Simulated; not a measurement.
Run this with the program, Python API and show what comes out.

`run_bde.py`:
```python
# -*- coding: utf-8 -*-
"""Cost of removing each kind of hydrogen from CH3FSiZn, fragments frozen."""

import dft

config = {
    "basis": "def2-TZVP",
    "functional": "b3lyp",
}


def single_point(molecule, charge=0, unpaired=0):
    calc = molecule.calculation().basis(gaussian=config["basis"]).functional(config["functional"])
    if charge:
        calc = calc.charge(charge)
    if unpaired:
        calc = calc.spin("collinear", total=unpaired)
    report = calc.run().report
    if report["published_state_doubts"]:
        print("  doubts:", report["published_state_doubts"])
    return report["free_energy_ev"]

GEOMETRY = """
F     0.93310   -1.78650   -1.27690
Si    0.12380   -0.95550   -0.00600
C     0.34670    0.89120   -0.18510
Zn    0.09920    0.39670    2.08760
H    -1.30980   -1.26000   -0.04340
H     0.09620    1.22640   -1.19610
H    -0.22800    1.41970    0.57410
"""

def without(molecule, index):
    rest = dft.Crystal.molecule()
    for i, site in enumerate(molecule.cartesian_sites):
        if i != index:
            rest = rest.atom(site.symbol, site.position_ang)
    return rest


def main():
    system = dft.Crystal.molecule()
    for line in GEOMETRY.strip().splitlines():
        symbol, *xyz = line.split()
        system = system.atom(symbol, [float(v) for v in xyz])

    whole = single_point(system, 0)
    hydrogen = single_point(dft.Crystal.molecule().atom("H", (0, 0, 0)), 0, 1)
    print(f"E(molecule) = {whole:.5f} eV, E(H) = {hydrogen:.5f} eV")
    for index in [4, 6]:
        radical = single_point(without(system, index), 0, 1)
        print(f"H{index}: homolysis {23.060548 * (radical + hydrogen - whole):.1f} kcal/mol")
        anion = single_point(without(system, index), -1)
        print(f"H{index}: loss of a proton {23.060548 * (anion - whole):.1f} kcal/mol")


if __name__ == "__main__":
    main()
```

```console
$ python run_bde.py
E(molecule) = -60101.75487 eV, E(H) = -13.66431 eV
H4: homolysis 51.7 kcal/mol
H4: loss of a proton 320.5 kcal/mol
H6: homolysis 79.5 kcal/mol
H6: loss of a proton 352.2 kcal/mol
```

Notes:
- Total energies depend on the basis set; only differences at equal settings carry meaning.
- The geometry is a force-field or estimated start, not a minimum of this method, and the basis set is short of its limit. All parts are taken at fixed geometry, without zero-point energy.
- The expectation value of S² is noticeably off S(S+1) in at least one run, so that state is spin-contaminated.
- b3lyp holds the VWN-RPA fit, as in Gaussian; the form of ORCA and Turbomole is b3lyp5.
- Anions want diffuse functions, which this basis lacks.
- Run time: 52 s on 1 thread of Arm Neoverse V2, with other jobs on the host, peak memory 0.55 GiB.
